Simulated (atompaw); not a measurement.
**Thorium: generating and testing a PAW (atompaw) potential**

Do these settings give a usable potential? It is generated, then checked for scattering, ghosts and hardness.

The numbers are computed with atompaw 4.2.0.5 (PBE, scalar-relativistic, spin-unpolarised reference atom).

### 1 Starting point

The settings as typed:

| Item | Value |
| --- | --- |
| element | thorium (Th, Z = 90) |
| type | PAW |
| frozen core | [Xe] 4f14 5d10 |
| valence charge | 12 |
| reference configuration | 5f0 6s2 6p6 6d2 7s2 7p0 |
| partial waves | 6s (bound): rc 2.85 bohr; 7s (bound): rc 2.15 bohr; 6p (bound): rc 2.75 bohr; 7p (bound, empty): rc 3.00 bohr; 6d (bound): rc 3.00 bohr; 6d channel at 1.8 Ry: rc 3.00 bohr; 5f (bound, empty): rc 1.65 bohr; 5f channel at 2.55 Ry: rc 1.65 bohr |
| local potential | troulliermartins scheme with l = 4 at 0.5 Ry, radius 2.70 bohr |
| core correction | smooth core density matched at 2.30 bohr |
| augmentation charge | sinc compensation charge, radius 2.30 bohr; PAW radius 3.00 bohr; waves and projectors: custom rrkj vanderbiltortho |

The nodes and maxima of the atom's own shells, from an earlier all-electron run, set the scale for the radii.

All-electron outer shells of the reference configuration (PBE, scalar-relativistic, ld1.x):

```
shell  level (eV)  outermost node (bohr)  outermost maximum (bohr)
   5p     -190.57                   0.42                      0.73
   5d      -90.90                   0.44                      0.83
   6s      -45.89                   0.81                      1.42
   6p      -23.33                   0.93                      1.67
   7s       -4.41                   1.82                      3.53
   5f       -3.80                   0.46                      1.15
   6d       -3.08                   1.13                      2.43
   7p       -1.25                   2.27                      4.89
```

### 2 The generation run

The input, Th.input:

```
Th 90
GGA-PBE scalarrelativistic loggrid 2001 logderivrange -5 5 251
7 7 6 5 0 0
7 1 0
6 2 2
5 3 0
0 0 0
c
c
c
c
c
v
v
c
c
c
c
v
v
c
c
c
v
c
v
3
3.00 2.30 2.70 2.30
n
n
y
1.8
n
y
2.55
n
custom rrkj vanderbiltortho sinc
4 0.5 troulliermartins
2.85
2.15
2.75
3.00
3.00
3.00
1.65
1.65
PWSCFOUT
UPFDX 0.0125d0 UPFXMIN -7.d0 UPFZMESH 90.d0
END
```

Command:

```sh
$ atompaw < Th.input > Th.log
```

What the program wrote to the file Th (summary file):

```text
 Completed calculations for Th (AE)

 Exchange-correlation type: GGA, Perdew-Burke-Ernzerhof

 Radial integration grid is logarithmic 
 r0 =   7.6967525E-05 h =   6.9270773E-03   n =      2001 rmax =   8.0000000E+01

 Scalar relativistic calculation

 AEatom converged in  36 iterations
   nz     =  90.00
   delta  =       3.978683844023E-15

 All Electron Orbital energies:         
  n  l      occupancy      energy
  1  0      2.0000000E+00 -8.0895460E+03
  2  0      2.0000000E+00 -1.5000555E+03
  3  0      2.0000000E+00 -3.7596195E+02
  4  0      2.0000000E+00 -9.4530487E+01
  5  0      2.0000000E+00 -2.0819699E+01
  6  0      2.0000000E+00 -3.3726483E+00
  7  0      2.0000000E+00 -3.2437729E-01
  2  1      6.0000000E+00 -1.2546237E+03
  3  1      6.0000000E+00 -3.0747281E+02
  4  1      6.0000000E+00 -7.2149590E+01
  5  1      6.0000000E+00 -1.4006327E+01
  6  1      6.0000000E+00 -1.7146438E+00
  7  1      0.0000000E+00 -9.1737093E-02
  3  2      1.0000000E+01 -2.4622627E+02
  4  2      1.0000000E+01 -4.8997509E+01
  5  2      1.0000000E+01 -6.6807145E+00
  6  2      2.0000000E+00 -2.2670765E-01
  4  3      1.4000000E+01 -2.4210827E+01
  5  3      0.0000000E+00 -2.7963719E-01

 Total energy
   Total                    :   -52895.23076949213282

 ---
 Completed calculations for Th (SC)

 Exchange-correlation type: GGA, Perdew-Burke-Ernzerhof

 Radial integration grid is logarithmic 
 r0 =   7.6967525E-05 h =   6.9270773E-03   n =      2001 rmax =   8.0000000E+01

 Scalar relativistic calculation

 SCatom converged in   5 iterations
   nz     =  90.00
   delta  =       4.621620751138E-16

 Valence Electron Orbital energies:         
  n  l      occupancy      energy
   6  0      2.0000000E+00 -3.3726483E+00
   7  0      2.0000000E+00 -3.2437729E-01
   6  1      6.0000000E+00 -1.7146438E+00
   7  1      0.0000000E+00 -9.1737093E-02
   6  2      2.0000000E+00 -2.2670766E-01
   5  3      0.0000000E+00 -2.7963719E-01

 Total energy
   Total                    :   -52895.23076950894028
   Valence                  :     -965.64405786974385

 PAW parameters: 
       lmax =            3
         rc =    3.0207180299907508     
        irc =         1528
   rc_shape =    2.3055762476647157     
    rc_vloc =    2.7038003986176018     
    rc_core =    2.3055762476647157     
   Vloc: Norm-conserving Troullier-Martins with l= 4;e=   5.0000E-01
   Projector type: RRKJ pseudization + Vanderbilt ortho.
   Sinc^2 compensation charge shape zeroed at   2.3056E+00

 Number of basis functions     8
 No.   n  nodes  l      Energy         Cp coeff         Occ
  1    6    5    0   -0.3372648E+01  0.1776921E+02  0.2000000E+01
  2    7    6    0   -0.3243773E+00  0.5646405E+02  0.2000000E+01
  3    6    4    1   -0.1714644E+01 -0.3248311E+01  0.6000000E+01
  4    7    5    1   -0.9173709E-01 -0.7121188E+01  0.0000000E+00
  5    6    3    2   -0.2267077E+00 -0.1820263E+02  0.2000000E+01
  6  999    4    2    0.1800000E+01 -0.7090488E+00  0.0000000E+00
  7    5    1    3   -0.2796372E+00 -0.9661066E+01  0.0000000E+00
  8  999    2    3    0.2550000E+01 -0.4195959E+01  0.0000000E+00

 Eigenvalues of overlap operator (in the basis of projectors):
    1        2.12392295E-02
    2        5.83296104E-02
    3        7.22948969E-02
    4        1.40805038E+00
    5        2.00128095E+01
    6        2.62557919E+01
    7        3.29198042E+02
    8        4.90317049E+03

 Orbital leakage outside PAW augmentation regions
   orb  is_core?  %out_of_sphere
   1 0    T           0.00
   2 0    T           0.00
   3 0    T           0.00
   4 0    T           0.00
   5 0    T           0.00
   6 0    F           0.74
   7 0    F          78.67
   2 1    T           0.00
   3 1    T           0.00
   4 1    T          -0.00
   5 1    T           0.00
   6 1    F           5.03
   7 1    F          95.10
   3 2    T          -0.00
   4 2    T          -0.00
   5 2    T           0.00
   6 2    F          46.37
   4 3    T           0.00
   5 3    F           5.77

 Summary of PAW energies
   Total valence energy     :   -965.64647891804520
   Smooth energy            :     23.30006998819774
   One center               :   -988.94654890624292
   Smooth kinetic           :     19.11026637239714
   Vloc energy              :     -6.88564560379901
   Smooth exch-corr         :    -11.63454581132203
   One-center xc            :   -895.23693671872195
```

Wall time 24 s (1 thread of Intel Xeon Platinum 8259CL at 2.50GHz, shared host).

Partial waves on a coarse radial grid (AE all-electron, PS pseudo):

| r (bohr) | 6d AE | 6d PS |
| --- | --- | --- |
| 0.115 | -0.1030 | 0.0004 |
| 0.231 | 0.1503 | 0.0030 |
| 0.346 | 0.1331 | 0.0099 |
| 0.462 | -0.0545 | 0.0230 |
| 0.577 | -0.2145 | 0.0431 |
| 0.692 | -0.2837 | 0.0711 |
| 0.808 | -0.2673 | 0.1073 |
| 0.923 | -0.1929 | 0.1504 |
| 1.038 | -0.0877 | 0.1996 |
| 1.154 | 0.0292 | 0.2537 |
| 1.269 | 0.1431 | 0.3097 |
| 1.385 | 0.2483 | 0.3663 |
| 1.500 | 0.3395 | 0.4205 |
| 1.615 | 0.4162 | 0.4707 |
| 1.731 | 0.4789 | 0.5156 |
| 1.846 | 0.5274 | 0.5530 |
| 1.962 | 0.5640 | 0.5828 |
| 2.077 | 0.5896 | 0.6043 |
| 2.192 | 0.6062 | 0.6179 |
| 2.308 | 0.6153 | 0.6244 |
| 2.423 | 0.6180 | 0.6248 |
| 2.538 | 0.6158 | 0.6202 |
| 2.654 | 0.6094 | 0.6118 |
| 2.769 | 0.6000 | 0.6009 |
| 2.885 | 0.5880 | 0.5881 |
| 3.000 | 0.5742 | 0.5742 |

### 3 Logarithmic derivatives

Taken from the files of the generation run. The phase is arctan(r·u′/u) with u = r·R, unwrapped, with energies in Ry. A pole is an energy at which the radial function vanishes at the test radius. The pseudo phase is shifted by a multiple of π to meet the all-electron one at the reference energy. Levels narrower than the energy grid can be missing from the poles. Where the grid stepped over a known ghost or core level, its pole and its step of π were put in at the level's energy. The last column is the largest difference on the grid between −1 and +1 Ry.

| channel | radius (bohr) | reference (Ry) | poles AE | poles PS | window around the reference with phases within 0.05 rad (Ry) | largest difference near zero (rad) |
| --- | --- | --- | --- | --- | --- | --- |
| s | 3.02 | -0.32 | -3.29, 2.64 | -3.29, 2.81 | below 4.6 | 0.007 |
| p | 3.02 | -0.09 | -1.44, 4.41 | -1.44, 4.40 | the whole range | 0.011 |
| d | 3.02 | -0.23 | 0.86 | 0.86 | below 3.4 | 0.000 |
| f | 3.02 | -0.28 | -0.13, 3.96 | -3.74, -0.13, 3.98 | above -3.7 | 0.002 |

Phases (rad) along the scan:

| E (Ry) | p AE | p PS | d AE | d PS |
| --- | --- | --- | --- | --- |
| -5.00 | 1.404 | 1.404 | 1.415 | 1.416 |
| -4.52 | 1.391 | 1.392 | 1.406 | 1.406 |
| -4.04 | 1.375 | 1.376 | 1.395 | 1.395 |
| -3.56 | 1.353 | 1.354 | 1.381 | 1.382 |
| -3.08 | 1.318 | 1.319 | 1.364 | 1.364 |
| -2.60 | 1.246 | 1.247 | 1.340 | 1.341 |
| -2.12 | 0.939 | 0.940 | 1.306 | 1.306 |
| -1.64 | -1.399 | -1.399 | 1.250 | 1.250 |
| -1.16 | -1.668 | -1.668 | 1.138 | 1.139 |
| -0.68 | -1.760 | -1.760 | 0.795 | 0.795 |
| -0.20 | -1.842 | -1.842 | -0.685 | -0.685 |
| 0.28 | -1.960 | -1.960 | -1.373 | -1.373 |
| 0.76 | -2.205 | -2.202 | -1.548 | -1.548 |
| 1.24 | -2.942 | -2.913 | -1.638 | -1.638 |
| 1.72 | -3.999 | -3.966 | -1.711 | -1.711 |
| 2.20 | -4.379 | -4.360 | -1.794 | -1.794 |
| 2.68 | -4.527 | -4.514 | -1.927 | -1.925 |
| 3.16 | -4.605 | -4.596 | -2.250 | -2.235 |
| 3.64 | -4.656 | -4.649 | -3.334 | -3.253 |
| 4.12 | -4.693 | -4.691 | -4.199 | -4.156 |
| 4.60 | -4.724 | -4.729 | -4.447 | -4.423 |

### 4 Plane-wave convergence, by spherical Bessel functions

This step uses the generator's waves and projectors in a separate script. Basis: spherical Bessel functions vanishing at 20 bohr, q² up to the cutoff; potential fixed at the reference.

All-electron valence levels (Ry): 6s -3.3726, 7s -0.3244, 6p -1.7146, 7p -0.0917, 6d -0.2267, 5f -0.2796. The lowest levels of each channel (Ry) by cutoff; the last column sums, over occupied levels, occupation times the distance from the level at 400 Ry. A positive value at high cutoff is not a bound level.

| cutoff (Ry) | s #1 | s #2 | s #3 | p #1 | p #2 | d #1 | f #1 | f #2 | Σ f·Δε (mRy) |
| --- | --- | --- | --- | --- | --- | --- | --- | --- | --- |
| 8 | -10.8855 | -3.3699 | -0.3139 | -1.7093 | -0.0783 | -0.2239 | 0.0938 | 0.1940 | 64.1 |
| 10 | -27.8302 | -3.3719 | -0.3232 | -1.7136 | -0.0842 | -0.2262 | 0.0937 | 0.1922 | 11.3 |
| 12 | -33.4732 | -3.3725 | -0.3241 | -1.7144 | -0.0893 | -0.2266 | 0.0935 | 0.1893 | 2.9 |
| 15 | -34.1990 | -3.3726 | -0.3242 | -1.7145 | -0.0915 | -0.2266 | 0.0927 | 0.1767 | 1.9 |
| 18 | -34.2566 | -3.3726 | -0.3243 | -1.7146 | -0.0915 | -0.2267 | 0.0899 | 0.1397 | 0.8 |
| 21 | -34.4334 | -3.3726 | -0.3243 | -1.7146 | -0.0916 | -0.2267 | 0.0380 | 0.0986 | 0.3 |
| 25 | -34.6349 | -3.3726 | -0.3244 | -1.7146 | -0.0917 | -0.2267 | -0.1162 | 0.0955 | 0.3 |
| 400 | -34.8407 | -3.3727 | -0.3244 | -1.7147 | -0.0917 | -0.2267 | -3.7372 | -0.2796 | 0.0 |

The sum stays within 10 mRy from 12 Ry and within 1 mRy from 18 Ry. The sum leaves out empty levels, which can need more. Ghost test: ghost states, bound below the all-electron valence or empty levels of the same l: s at -474.0 eV, f at -50.8 eV.

### 5 Outcome

| quantity | value |
| --- | --- |
| cutoffs for 10 and 1 mRy, occupied levels | 12 Ry and 18 Ry |
| bound ghosts | s at -474.03 eV, f at -50.85 eV |
| largest phase difference near zero energy, channels read | 0.011 rad |
| lowest eigenvalue of the overlap (Bessel basis) | 0.014 (p) |
| share of valence orbitals outside the PAW sphere | 6s 1 %, 7s 79 %, 6p 5 %, 7p 95 %, 6d 46 %, 5f 6 % |
| UPF file | written |

What this shows: A bound ghost (s, f) makes it unfit for use: electrons can fall into a state that the atom doesn't have. It counts as soft on the atom at that tolerance, with 12 Ry needed at the looser tolerance. That counts occupied waves only; other projectors can need more. Near zero energy the phases of the channels with partial waves agree within 0.011 rad. The pseudo curves have a pole with no partner nearby in the atom's: f at -3.74 Ry. These are tests on the free atom; a crystal test is still owed.
